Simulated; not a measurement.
# ZrB4C2: what a guessed cell relaxes into, part 2 of 3

Where does this trial cell of ZrB4C2 go when cell and atoms are let free?

DFT PBE, scalar-relativistic, plane waves, PAW. The steps go on from the part before.

### Step 3. A loose first relaxation

Input file input.yaml:

```yaml
crystal:
  lattice:
    - [0.0, 3.4713453, 3.4713453]
    - [3.4713453, 0.0, 3.4713453]
    - [3.4713453, 3.4713453, 0.0]
  atoms:
    - { symbol: Zr, position: [0.0, 0.0, 0.0] }
    - { symbol: B, position: [0.35540605, 0.35540605, 0.35540605] }
    - { symbol: B, position: [0.35540605, 0.35540605, 0.93378186] }
    - { symbol: B, position: [0.35540605, 0.93378186, 0.35540605] }
    - { symbol: B, position: [0.93378186, 0.35540605, 0.35540605] }
    - { symbol: C, position: [0.5, 0.5, 0.5] }
    - { symbol: C, position: [0.25, 0.25, 0.25] }
basis:
  ecutwfc: 420
kpoints:
  mp_grid: { grid: [4, 4, 4] }
hamiltonian:
  xc: pbe
scf:
  occupations: { method: gaussian, width: 0.1 }
  lower_state_search: "off"
output:
  forces: true
  stress: true
  eigenvalues: true
relax:
  adjacent_minimum: "off"
  f_tol: 0.04
  max_steps: 70
  cell: { stress_tol: 0.4 }
```

Launch:

```
dft run input.yaml --threads 1 --pin off --max-ram 2048MiB --backend cpu --events-out ev --progress --plain --runs-dir out
```

What it wrote:

```text
Warning: RAYON_NUM_THREADS=1 ignored (pool sized by the plan → 1); use --threads N
Engine: dft, aarch64-unknown-linux-gnu
Pseudopotentials: kind: paw
Pseudopotential: Zr, paw, valence charge 12, recommended cutoff 420 eV (normal), Zr.paw
Pseudopotential: B, paw, valence charge 3, recommended cutoff 420 eV (normal), B.paw
Pseudopotential: C, paw, valence charge 4, recommended cutoff 420 eV (normal), C.paw
Functional definition: PBE
  parameter kappa = 0.804
  parameter beta = 0.06672455060314922
  exchange = pbe_x(kappa = kappa, mu = beta*pi^2/3)
  correlation = pbe_c(beta = beta)
Crystal: 7 atoms, lattice volume = 83.661 Å³
Basis set: ecut = 420 eV, 1639 PW (Γ), exchange–correlation on 72×72×72 points (8 copies of the dense FFT grid, shifted against one another)
Bands: 23, of which v1, the nominal top of the filled ones, is band 16 counted from 1 (15 counted from 0)
Symmetry: 24 space group operations
Space group: F-43m (ITA 216), of the structure as read, at distance tolerance 4.4e-5 Å
k-points: 8 of 64 (time reversal used)
Non-local potential: Zr, projectors of the file, l = 0: 3, l = 1: 2, l = 2: 2, l = 3: 2
Non-local potential: B, projectors of the file, l = 0: 2, l = 1: 2, l = 2: 1
Non-local potential: C, projectors of the file, l = 0: 2, l = 1: 2, l = 2: 1
PAW form: soft (Blöchl's): semilocal exchange-correlation on the pseudo side does not see the compensation charge
PAW one-centre angular grid: Zr, 590 points (default); XC on 64 Gauss nodes
PAW one-centre angular grid: B, 110 points (default); XC on 64 Gauss nodes
PAW one-centre angular grid: C, 110 points (default); XC on 64 Gauss nodes
Initial density: superposition of atomic densities (neutral atoms: chi_scale 0, normalization atom), corrected by the library's trained network
Initial wavefunctions: pseudopotential atomic-orbital guess
Functional: x = pbe(κ = 0.804, μ = 0.2195149727645171), c = pbe(β = 0.06672455060314922)
SCF iter   1: F=—  HF=-5293.653585 eV  |F-HF|=—  |Δ(HF+E_count)|=         —  Δρ=1.52e-2  dr2=2.80e-1  ethr=1.77e-3  ⟨swp⟩=6.1  Hψ=886  notcnv=0
preconditioner: auto → LDOS  [metal: Δε(μ)=0.026 eV  Ē_g=9.016 eV  σ=0.100 eV  W_gap=0.14  n_scr=14 (ndim 8)  ℏωp=19.9 eV  f_vac=0.012  D(μ)=12.29/eV (n_scr^D=180)  β→1.0]
SCF iter   2: F=—  HF=-5293.625353 eV  |F-HF|=—  |Δ(HF+E_count)|=   2.82e-2  Δρ=7.50e-3  dr2=1.05e-1  ethr=8.74e-4  ⟨swp⟩=1.8  Hψ=254  notcnv=0  defer=1
preconditioner: auto → Kerker (q_TF=auto, 2.324 Å⁻¹)  [metal: Δε(μ)=0.030 eV  Ē_g=9.046 eV  σ=0.100 eV  W_gap=0.17  n_scr=14 (ndim 8)  ℏωp=19.9 eV  f_vac=0.010  D(μ)=12.06/eV (n_scr^D=168)  β→0.5]
SCF iter   3: F=—  HF=-5293.612073 eV  |F-HF|=—  |Δ(HF+E_count)|=   1.33e-2  Δρ=3.07e-3  dr2=8.40e-3  ethr=3.29e-4  ⟨swp⟩=2.0  Hψ=252  notcnv=0  defer=4
SCF iter   4: F=—  HF=-5293.612438 eV  |F-HF|=—  |Δ(HF+E_count)|=   3.65e-4  Δρ=1.09e-3  dr2=9.33e-4  ethr=2.62e-5  ⟨swp⟩=2.0  Hψ=203  notcnv=0  defer=4
SCF iter   5: F=—  HF=-5293.612589 eV  |F-HF|=—  |Δ(HF+E_count)|=   1.51e-4  Δρ=2.35e-4  dr2=8.96e-5  ethr=2.91e-6  ⟨swp⟩=3.0  Hψ=328  notcnv=0  defer=4
SCF iter   6: F=—  HF=-5293.612609 eV  |F-HF|=—  |Δ(HF+E_count)|=   1.99e-5  Δρ=9.85e-5  dr2=1.76e-5  ethr=2.80e-7  ⟨swp⟩=2.0  Hψ=223  notcnv=0  defer=9
SCF iter   7: F=—  HF=-5293.612616 eV  |F-HF|=—  |Δ(HF+E_count)|=   6.69e-6  Δρ=3.64e-5  dr2=2.23e-6  ethr=5.51e-8  ⟨swp⟩=2.2  Hψ=234  notcnv=0  defer=9
SCF iter   8: F=-5293.612617 eV  HF=-5293.612617 eV  |F-HF|=3.80e-8  |Δ(HF+E_count)|=   1.35e-6  Δρ=9.31e-6  dr2=9.20e-8  ethr=3.13e-10  ⟨swp⟩=7.5  Hψ=890  notcnv=0
SCF 1 converged in 8 iterations: F = -5293.612617 eV  dr2 = 9.20e-8
relax step   1: F+E_penalty+E_count = -5293.61261732 eV  Δ(F+E_penalty+E_count) = +0.000e0 eV  max|allowed force component| = 9.412e0 eV/Å  Δτ_max = 0.0000 Å  P = +27.555 GPa  Ω = 83.661 Å³  (8 SCF iters, dr2 threshold 1.00e-7 eV, accepted)
Crystal: 7 atoms, lattice volume = 81.178 Å³
Basis set: ecut = 420 eV, 1591 PW (Γ), exchange–correlation on 72×72×72 points (8 copies of the dense FFT grid, shifted against one another)
Initial density: handed on by an earlier stage of this run
Initial wavefunctions: those handed on with the density
SCF iter   1: F=—  HF=-5300.087762 eV  |F-HF|=—  |Δ(HF+E_count)|=         —  Δρ=5.50e-2  dr2=3.16e0  ethr=3.10e-3  ⟨swp⟩=8.2  Hψ=977  notcnv=0
preconditioner: auto → Kerker (q_TF=auto, 2.336 Å⁻¹)  [metal: Δε(μ)=0.052 eV  Ē_g=9.027 eV  σ=0.100 eV  W_gap=0.28  n_scr=14 (ndim 8)  ℏωp=20.2 eV  f_vac=0.000  D(μ)=5.71/eV (n_scr^D=58)]
SCF iter   2: F=—  HF=-5299.462365 eV  |F-HF|=—  |Δ(HF+E_count)|=   6.25e-1  Δρ=2.38e-2  dr2=6.51e-1  ethr=3.10e-3  ⟨swp⟩=2.0  Hψ=389  notcnv=0  defer=8
SCF iter   3: F=—  HF=-5299.301405 eV  |F-HF|=—  |Δ(HF+E_count)|=   1.61e-1  Δρ=3.19e-3  dr2=7.16e-3  ethr=2.04e-3  ⟨swp⟩=2.0  Hψ=316  notcnv=0  defer=9
SCF iter   4: F=—  HF=-5299.299611 eV  |F-HF|=—  |Δ(HF+E_count)|=   1.79e-3  Δρ=5.20e-4  dr2=3.48e-4  ethr=2.24e-5  ⟨swp⟩=2.6  Hψ=305  notcnv=0  defer=10
SCF iter   5: F=—  HF=-5299.299533 eV  |F-HF|=—  |Δ(HF+E_count)|=   7.81e-5  Δρ=1.55e-4  dr2=2.58e-5  ethr=1.09e-6  ⟨swp⟩=2.5  Hψ=279  notcnv=0  defer=10
SCF iter   6: F=—  HF=-5299.299536 eV  |F-HF|=—  |Δ(HF+E_count)|=   3.01e-6  Δρ=4.10e-5  dr2=3.53e-6  ethr=8.08e-8  ⟨swp⟩=2.2  Hψ=261  notcnv=0  defer=10
SCF iter   7: F=-5299.299537 eV  HF=-5299.299536 eV  |F-HF|=5.95e-8  |Δ(HF+E_count)|=   5.46e-7  Δρ=1.47e-5  dr2=3.65e-7  ethr=2.19e-9  ⟨swp⟩=10.2  Hψ=876  notcnv=0
SCF 2 converged in 7 iterations: F = -5299.299537 eV  dr2 = 3.65e-7
relax step   2: F+E_penalty+E_count = -5299.29953651 eV  Δ(F+E_penalty+E_count) = -5.687e0 eV  max|allowed force component| = 4.259e0 eV/Å  Δτ_max = 0.1291 Å  P = +13.432 GPa  Ω = 81.178 Å³  energy of the carried Pulay correction = +3.886e-3 eV  (7 SCF iters, dr2 threshold 7.00e-7 eV, accepted)
Crystal: 7 atoms, lattice volume = 80.070 Å³
Basis set: ecut = 420 eV, 1471 PW (Γ), exchange–correlation on 72×72×72 points (8 copies of the dense FFT grid, shifted against one another)
SCF iter   1: F=—  HF=-5301.456502 eV  |F-HF|=—  |Δ(HF+E_count)|=         —  Δρ=4.25e-2  dr2=1.96e0  ethr=3.10e-3  ⟨swp⟩=6.5  Hψ=787  notcnv=0
preconditioner: auto → Kerker (q_TF=auto, 2.342 Å⁻¹)  [metal: Δε(μ)=0.071 eV  Ē_g=9.188 eV  σ=0.100 eV  W_gap=0.37  n_scr=14 (ndim 8)  ℏωp=20.3 eV  f_vac=0.000  D(μ)=7.26/eV (n_scr^D=88)]
SCF iter   2: F=—  HF=-5300.996762 eV  |F-HF|=—  |Δ(HF+E_count)|=   4.60e-1  Δρ=1.28e-2  dr2=1.91e-1  ethr=3.10e-3  ⟨swp⟩=2.4  Hψ=371  notcnv=0  defer=8
SCF iter   3: F=—  HF=-5300.948873 eV  |F-HF|=—  |Δ(HF+E_count)|=   4.79e-2  Δρ=2.84e-3  dr2=4.22e-3  ethr=5.97e-4  ⟨swp⟩=2.0  Hψ=298  notcnv=0  defer=9
SCF iter   4: F=—  HF=-5300.948328 eV  |F-HF|=—  |Δ(HF+E_count)|=   5.44e-4  Δρ=4.26e-4  dr2=1.71e-4  ethr=1.32e-5  ⟨swp⟩=2.1  Hψ=288  notcnv=0  defer=9
SCF iter   5: F=—  HF=-5300.948294 eV  |F-HF|=—  |Δ(HF+E_count)|=   3.47e-5  Δρ=1.03e-4  dr2=9.59e-6  ethr=5.34e-7  ⟨swp⟩=2.6  Hψ=254  notcnv=0  defer=9
SCF iter   6: F=-5300.948294 eV  HF=-5300.948294 eV  |F-HF|=5.44e-8  |Δ(HF+E_count)|=   4.95e-7  Δρ=2.16e-5  dr2=5.20e-7  ethr=2.19e-9  ⟨swp⟩=9.9  Hψ=932  notcnv=0
SCF 3 converged in 6 iterations: F = -5300.948294 eV  dr2 = 5.20e-7
relax step   3: F+E_penalty+E_count = -5300.94829413 eV  Δ(F+E_penalty+E_count) = -1.649e0 eV  max|allowed force component| = 6.660e-1 eV/Å  Δτ_max = 0.1019 Å  P = +10.046 GPa  Ω = 80.070 Å³  energy of the carried Pulay correction = +5.658e-3 eV  (6 SCF iters, dr2 threshold 7.00e-7 eV, accepted)
Crystal: 7 atoms, lattice volume = 80.972 Å³
iter 1 solved again at ethr=8.03e-5 eV; its pass at ethr=3.10e-3 eV (dr2=2.57e-2 eV) is discarded
SCF iter   1: F=—  HF=-5301.035098 eV  |F-HF|=—  |Δ(HF+E_count)|=         —  Δρ=4.39e-3  dr2=2.42e-2  ethr=8.03e-5  ⟨swp⟩=1.0  Hψ=850  notcnv=0
preconditioner: auto → Kerker (q_TF=auto, 2.337 Å⁻¹)  [metal: Δε(μ)=0.091 eV  Ē_g=9.067 eV  σ=0.100 eV  W_gap=0.47  n_scr=14 (ndim 8)  ℏωp=20.2 eV  f_vac=0.000  D(μ)=8.01/eV (n_scr^D=112)]
SCF iter   2: F=—  HF=-5301.030404 eV  |F-HF|=—  |Δ(HF+E_count)|=   4.69e-3  Δρ=1.94e-3  dr2=5.70e-3  ethr=7.57e-5  ⟨swp⟩=1.4  Hψ=195  notcnv=0
SCF iter   3: F=—  HF=-5301.028883 eV  |F-HF|=—  |Δ(HF+E_count)|=   1.52e-3  Δρ=2.80e-4  dr2=1.47e-4  ethr=1.78e-5  ⟨swp⟩=2.0  Hψ=260  notcnv=0
SCF iter   4: F=—  HF=-5301.028846 eV  |F-HF|=—  |Δ(HF+E_count)|=   3.71e-5  Δρ=9.08e-5  dr2=1.19e-5  ethr=4.60e-7  ⟨swp⟩=2.2  Hψ=272  notcnv=0
SCF iter   5: F=—  HF=-5301.028844 eV  |F-HF|=—  |Δ(HF+E_count)|=   1.55e-6  Δρ=2.83e-5  dr2=1.34e-6  ethr=3.72e-8  ⟨swp⟩=2.4  Hψ=278  notcnv=0
SCF iter   6: F=-5301.028844 eV  HF=-5301.028844 eV  |F-HF|=4.50e-8  |Δ(HF+E_count)|=   1.82e-7  Δρ=1.01e-5  dr2=1.14e-7  ethr=2.19e-9  ⟨swp⟩=5.6  Hψ=753  notcnv=0
SCF 4 converged in 6 iterations: F = -5301.028844 eV  dr2 = 1.14e-7
relax step   4: F+E_penalty+E_count = -5301.02884445 eV  Δ(F+E_penalty+E_count) = -8.055e-2 eV  max|allowed force component| = 3.308e-1 eV/Å  Δτ_max = 0.0091 Å  P = +8.106 GPa  Ω = 80.972 Å³  energy of the carried Pulay correction = +4.214e-3 eV  (6 SCF iters, dr2 threshold 7.00e-7 eV, accepted)
Crystal: 7 atoms, lattice volume = 85.612 Å³
Basis set: ecut = 420 eV, 1687 PW (Γ), exchange–correlation on 72×72×72 points (8 copies of the dense FFT grid, shifted against one another)
iter 1 solved again at ethr=5.92e-4 eV; its pass at ethr=3.10e-3 eV (dr2=1.90e-1 eV) is discarded
SCF iter   1: F=—  HF=-5301.189886 eV  |F-HF|=—  |Δ(HF+E_count)|=         —  Δρ=1.06e-2  dr2=1.95e-1  ethr=5.92e-4  ⟨swp⟩=1.0  Hψ=1009  notcnv=0
preconditioner: auto → Kerker (q_TF=auto, 2.316 Å⁻¹)  [metal: Δε(μ)=0.055 eV  Ē_g=8.653 eV  σ=0.100 eV  W_gap=0.29  n_scr=14 (ndim 8)  ℏωp=19.7 eV  f_vac=0.000  D(μ)=9.02/eV (n_scr^D=112)]
SCF iter   2: F=—  HF=-5301.156399 eV  |F-HF|=—  |Δ(HF+E_count)|=   3.35e-2  Δρ=5.38e-3  dr2=5.86e-2  ethr=5.92e-4  ⟨swp⟩=1.0  Hψ=184  notcnv=0
SCF iter   3: F=—  HF=-5301.141542 eV  |F-HF|=—  |Δ(HF+E_count)|=   1.49e-2  Δρ=8.92e-4  dr2=1.69e-3  ethr=1.83e-4  ⟨swp⟩=2.1  Hψ=260  notcnv=0
SCF iter   4: F=—  HF=-5301.141229 eV  |F-HF|=—  |Δ(HF+E_count)|=   3.13e-4  Δρ=3.87e-4  dr2=2.96e-4  ethr=5.28e-6  ⟨swp⟩=2.2  Hψ=272  notcnv=0  defer=1
SCF iter   5: F=—  HF=-5301.141208 eV  |F-HF|=—  |Δ(HF+E_count)|=   2.06e-5  Δρ=1.25e-4  dr2=3.06e-5  ethr=9.25e-7  ⟨swp⟩=1.9  Hψ=196  notcnv=0  defer=1
SCF iter   6: F=—  HF=-5301.141217 eV  |F-HF|=—  |Δ(HF+E_count)|=   9.03e-6  Δρ=4.05e-5  dr2=1.99e-6  ethr=9.57e-8  ⟨swp⟩=2.8  Hψ=274  notcnv=0  defer=1
SCF iter   7: F=-5301.141219 eV  HF=-5301.141219 eV  |F-HF|=1.10e-7  |Δ(HF+E_count)|=   1.80e-6  Δρ=1.01e-5  dr2=7.75e-8  ethr=2.19e-9  ⟨swp⟩=6.8  Hψ=770  notcnv=0
SCF 5 converged in 7 iterations: F = -5301.141219 eV  dr2 = 7.75e-8
relax step   5: F+E_penalty+E_count = -5301.14121912 eV  Δ(F+E_penalty+E_count) = -1.124e-1 eV  max|allowed force component| = 1.161e-1 eV/Å  Δτ_max = 0.0059 Å  P = -0.131 GPa  Ω = 85.612 Å³  energy of the carried Pulay correction = -2.973e-3 eV  (7 SCF iters, dr2 threshold 7.00e-7 eV, accepted)
Crystal: 7 atoms, lattice volume = 85.518 Å³
iter 1 solved again at ethr=9.07e-6 eV; its pass at ethr=3.10e-3 eV (dr2=2.90e-3 eV) is discarded
SCF iter   1: F=—  HF=-5301.143579 eV  |F-HF|=—  |Δ(HF+E_count)|=         —  Δρ=1.51e-3  dr2=2.63e-3  ethr=9.07e-6  ⟨swp⟩=1.0  Hψ=840  notcnv=0
preconditioner: auto → Kerker (q_TF=auto, 2.316 Å⁻¹)  [metal: Δε(μ)=0.056 eV  Ē_g=8.721 eV  σ=0.100 eV  W_gap=0.29  n_scr=14 (ndim 8)  ℏωp=19.7 eV  f_vac=0.000  D(μ)=9.26/eV (n_scr^D=136)]
SCF iter   2: F=—  HF=-5301.143041 eV  |F-HF|=—  |Δ(HF+E_count)|=   5.39e-4  Δρ=6.17e-4  dr2=5.05e-4  ethr=8.21e-6  ⟨swp⟩=2.0  Hψ=213  notcnv=0
SCF iter   3: F=—  HF=-5301.142902 eV  |F-HF|=—  |Δ(HF+E_count)|=   1.39e-4  Δρ=8.57e-5  dr2=7.54e-6  ethr=1.58e-6  ⟨swp⟩=2.1  Hψ=247  notcnv=0
iter 4 did not close the SCF: its close was put off for the readings that it lacked (scf_convergence_deferred on its scf_iter line)
SCF iter   4: F=-5301.142899 eV  HF=-5301.142899 eV  |F-HF|=2.91e-9  |Δ(HF+E_count)|=   2.41e-6  Δρ=1.45e-5  dr2=1.57e-7  ethr=2.36e-8  ⟨swp⟩=2.0  Hψ=272  notcnv=0
iter 5 did not close the SCF: its close was put off for the readings that it lacked (scf_convergence_deferred on its scf_iter line)
SCF iter   5: F=-5301.142899 eV  HF=-5301.142899 eV  |F-HF|=2.20e-9  |Δ(HF+E_count)|=   1.51e-8  Δρ=3.70e-6  dr2=1.82e-8  ethr=4.92e-10  ⟨swp⟩=2.8  Hψ=286  notcnv=0
SCF iter   6: F=-5301.142899 eV  HF=-5301.142899 eV  |F-HF|=3.82e-11  |Δ(HF+E_count)|=  7.40e-10  Δρ=1.22e-6  dr2=3.02e-9  ethr=5.68e-11  ⟨swp⟩=1.8  Hψ=554  notcnv=0
SCF 6 converged in 6 iterations: F = -5301.142899 eV  dr2 = 3.02e-9
relax step   6: F+E_penalty+E_count = -5301.14289920 eV  Δ(F+E_penalty+E_count) = -1.680e-3 eV  max|allowed force component| = 3.076e-3 eV/Å  Δτ_max = 0.0038 Å  P = +0.018 GPa  Ω = 85.518 Å³  energy of the carried Pulay correction = -2.832e-3 eV  (6 SCF iters, dr2 threshold 7.00e-7 eV, accepted)
Initial wavefunctions: pseudopotential atomic-orbital guess (no wavefunctions were taken with the density)
iter 1 solved again at ethr=3.32e-8 eV; its pass at ethr=3.10e-3 eV (dr2=1.06e-5 eV) is discarded
SCF iter   1: F=—  HF=-5301.145917 eV  |F-HF|=—  |Δ(HF+E_count)|=         —  Δρ=8.38e-5  dr2=9.15e-7  ethr=3.32e-8  ⟨swp⟩=3.5  Hψ=1427  notcnv=0
preconditioner: auto → Kerker (q_TF=auto, 2.316 Å⁻¹)  [metal: Δε(μ)=0.053 eV  Ē_g=8.718 eV  σ=0.100 eV  W_gap=0.27  n_scr=14 (ndim 8)  ℏωp=19.7 eV  f_vac=0.000  D(μ)=9.30/eV (n_scr^D=136)]
SCF iter   2: F=—  HF=-5301.145918 eV  |F-HF|=—  |Δ(HF+E_count)|=   1.72e-6  Δρ=4.48e-5  dr2=2.31e-7  ethr=2.86e-9  ⟨swp⟩=2.0  Hψ=276  notcnv=0
iter 3 did not close the SCF: its close was put off for the readings that it lacked (scf_convergence_deferred on its scf_iter line)
SCF iter   3: F=-5301.145919 eV  HF=-5301.145919 eV  |F-HF|=1.72e-9  |Δ(HF+E_count)|=   9.32e-7  Δρ=2.68e-6  dr2=2.43e-9  ethr=7.22e-10  ⟨swp⟩=2.0  Hψ=277  notcnv=0
iter 4 did not close the SCF: its close was put off for the readings that it lacked (scf_convergence_deferred on its scf_iter line)
SCF iter   4: F=-5301.145919 eV  HF=-5301.145919 eV  |F-HF|=3.46e-11  |Δ(HF+E_count)|=   2.39e-9  Δρ=3.34e-7  dr2=2.02e-10  ethr=7.60e-12  ⟨swp⟩=2.5  Hψ=283  notcnv=0
iter 5 did not close the SCF: its close was put off for the readings that it lacked (scf_convergence_deferred on its scf_iter line)
SCF iter   5: F=-5301.145919 eV  HF=-5301.145919 eV  |F-HF|=5.46e-12  |Δ(HF+E_count)|=  4.73e-11  Δρ=1.62e-7  dr2=6.13e-11  ethr=1.00e-12  ⟨swp⟩=1.5  Hψ=198  notcnv=0
SCF iter   6: F=-5301.145919 eV  HF=-5301.145919 eV  |F-HF|=9.09e-13  |Δ(HF+E_count)|=  1.46e-11  Δρ=3.42e-8  dr2=1.53e-12  ethr=1.00e-12  ⟨swp⟩=2.1  Hψ=465  notcnv=0
SCF 7 converged in 6 iterations: F = -5301.145919 eV  dr2 = 1.53e-12
relax step   7: F+E_penalty+E_count = -5301.14591922 eV  Δ(F+E_penalty+E_count) = -3.020e-3 eV  max|allowed force component| = 3.050e-3 eV/Å  Δτ_max = 0.0000 Å  P = +0.050 GPa  Ω = 85.518 Å³  stress off target by 4.95e-2 GPa  SCF on the basis re-selected at this cell (its energy is not comparable with the rows above)  (6 SCF iters)
basis re-selected at this cell: Δ(F+E_penalty+E_count) = -3.020e-3 eV, ΔP = +0.032 GPa vs the last step (what re-selecting the basis moved, of the pressure what is left beyond the Pulay correction that the steps carried, after the strain that the cell walked since its last selection, with what the two solves' SCF thresholds leave and, on support functions, any second-order correction that the steps lacked; it is no measure of the basis error at this ecutwfc). This SCF's stress stands 4.95e-2 GPa from its target on what of the cell is left free (relax.cell.stress_tol is 4.00e-1 GPa) and its largest allowed force component is 3.05e-3 eV/Å (relax.f_tol is 4.00e-2 eV/Å): within both
SCF converged after 6 iterations
Free energy (F): -5301.145919 eV
Harris-Foulkes:  -5301.145919 eV  (|F-HF|=9.09e-13)
Internal energy: -5301.099421 eV  (E = F + TS)
E sigma→0 (E₀):  -5301.122670 eV
Entropy (-TS):   -0.046498 eV (-6.643 meV/atom)
Fermi energy:    8.691685 eV
--- Per-component energies (eV) ---
  E_band       = -158.943049
  E_kinetic    = 699.311816
  E_local      = -1310.795305  (includes V_loc(G=0)·N_el)
  E_nonlocal   = 186.183052
  E_hartree    = 412.998206
  E_xc         = -380.263902
  E_vxc        = -454.539006  (∫ρ·V_xc dr)
  E_paw        = -3467.443090  (= ΣΔE_a)
  E_vpaw       = -105.100032  (= ΣTr[D̂ρ^β])
  E_aug_tail   = 0.000029  (compensation charges beyond the density's cutoff)
  E_ewald      = -1441.090228
  E_smearing   = -0.046498  (= −TS)
  E_closure    = 0.000000  (closes the sum)
  Σ components = -5301.145919   (vs F -5301.145919, Δ=0.00e0)
--- Forces (eV/Å), atoms counted from 1 ---
  atom   1  Zr     0.00000000     0.00000000    -0.00000000
  atom   2  B     -0.00305050    -0.00305050    -0.00305050
  atom   3  B      0.00305050     0.00305050    -0.00305050
  atom   4  B      0.00305050    -0.00305050     0.00305050
  atom   5  B     -0.00305050     0.00305050     0.00305050
  atom   6  C     -0.00000000    -0.00000000    -0.00000000
  atom   7  C     -0.00000000    -0.00000000    -0.00000000
  max |Σ_I F_I| component: 9.05e-17 eV/Å
--- Stress (GPa, compression-positive) ---
        0.049502       0.000000       0.000000
        0.000000       0.049502      -0.000000
        0.000000      -0.000000       0.049502
  P = ⅓ Tr σ = 0.0495 GPa (0.495 kbar)
--- Band table (eV; the first three rows and the last of 8) ---
  k-point 0: bands = ["-41.1140", "-19.1217", "-19.1217", "-19.1217", "-7.8525", "-6.0468", "0.1224", "0.1224", "0.1224", "0.8192", "0.8192", "0.8192", "5.6568", "5.6568", "7.3300", "8.8948", "8.8948", "8.8948", "11.5241", "11.5241", "11.5241", "12.6678", "12.6678"]
  k-point 1: bands = ["-41.1138", "-19.1294", "-19.1227", "-19.1227", "-7.6513", "-6.2503", "-0.4874", "-0.1784", "-0.1784", "1.1363", "1.1363", "1.4691", "6.2669", "6.2669", "8.1121", "8.8902", "8.8902", "8.9032", "10.3261", "10.3491", "10.3491", "12.0558", "12.0558"]
  k-point 2: bands = ["-41.1137", "-19.1371", "-19.1237", "-19.1237", "-7.3695", "-6.5291", "-0.8782", "-0.3806", "-0.3806", "1.3687", "1.3687", "1.9657", "7.2603", "7.2603", "8.3729", "8.7445", "8.7445", "8.8722", "9.1189", "9.1189", "10.4626", "11.5926", "11.5926"]
  k-point 7: bands = ["-41.1136", "-19.1339", "-19.1296", "-19.1272", "-7.0871", "-6.8220", "-1.0162", "-0.8171", "0.4150", "0.7567", "1.9966", "2.0503", "6.7867", "7.0352", "7.4524", "8.1179", "9.1445", "9.2554", "9.4045", "10.6610", "10.6671", "12.2386", "12.2984"]
--- Relaxed structure (6 steps of the walk, 6 accepted, 1 SCFs on fresh bases) ---
  F+E_penalty+E_count = -5301.14591922 eV   max|allowed force component| = 3.050e-3 eV/Å   (the final SCF, on the basis selected at the relaxed cell)
  cell:  # Å, volume = 85.5183 Å³
    - [-6.139042150868349e-34, 3.4968444252898996, 3.4968444252898996]
    - [3.4968444252898996, 7.321290024089006e-32, 3.4968444252898996]
    - [3.4968444252898996, 3.4968444252898996, 4.2395452955418354e-32]
  atoms:
    - { symbol: Zr, position: [-1.7490429908885228e-18, 6.96047720863803e-19, 1.2493164220632292e-18] }
    - { symbol: B, position: [0.37618703671307385, 0.37618703671307385, 0.37618703671307385] }
    - { symbol: B, position: [0.37618703671307385, 0.37618703671307385, 0.8714388898607784] }
    - { symbol: B, position: [0.37618703671307385, 0.8714388898607784, 0.37618703671307385] }
    - { symbol: B, position: [0.8714388898607784, 0.37618703671307385, 0.37618703671307385] }
    - { symbol: C, position: [0.5, 0.5, 0.5] }
    - { symbol: C, position: [0.24999999999999994, 0.24999999999999994, 0.24999999999999994] }
```

Run time: 13 s. Hardware: 1 thread of Arm Neoverse V2, shared host; peak memory 0.32 GiB.

The steps of the relaxation:

| step | E - E(step 1) (eV/cell) | largest force component (eV/Å) | pressure (GPa) | volume (Å³) |
| --- | --- | --- | --- | --- |
| 1 | 0.0000 | 9.4116 | 27.56 | 83.66 |
| 2 | -5.6869 | 4.2593 | 13.43 | 81.18 |
| 3 | -7.3357 | 0.6660 | 10.05 | 80.07 |
| 4 | -7.4162 | 0.3308 | 8.11 | 80.97 |
| 5 | -7.5286 | 0.1161 | -0.13 | 85.61 |
| 6 | -7.5303 | 0.0031 | 0.02 | 85.52 |
| 7 | -7.5333 | 0.0031 | 0.05 | 85.52 |

Step 1 is the start. Step 7 repeats the geometry before it on a plane-wave basis chosen anew for that cell, so its energy need not be comparable with the rows above.

Lengths and angles in the start's conventional setting:

|  | before | after | change |
| --- | --- | --- | --- |
| a (Å) | 6.943 | 6.994 | +0.7 % |
| b (Å) | 6.943 | 6.994 | +0.7 % |
| c (Å) | 6.943 | 6.994 | +0.7 % |
| volume (Å³/atom) | 11.95 | 12.22 | +2.2 % |
| shortest distance (Å) | 1.268 | 1.500 | +18.3 % |
| space group (0.01 Å) | F-43m | F-43m | same |

Forces and stress were held to the start's 24 operations: a distortion of lower symmetry was not tested.

[end of part 2 of 3]
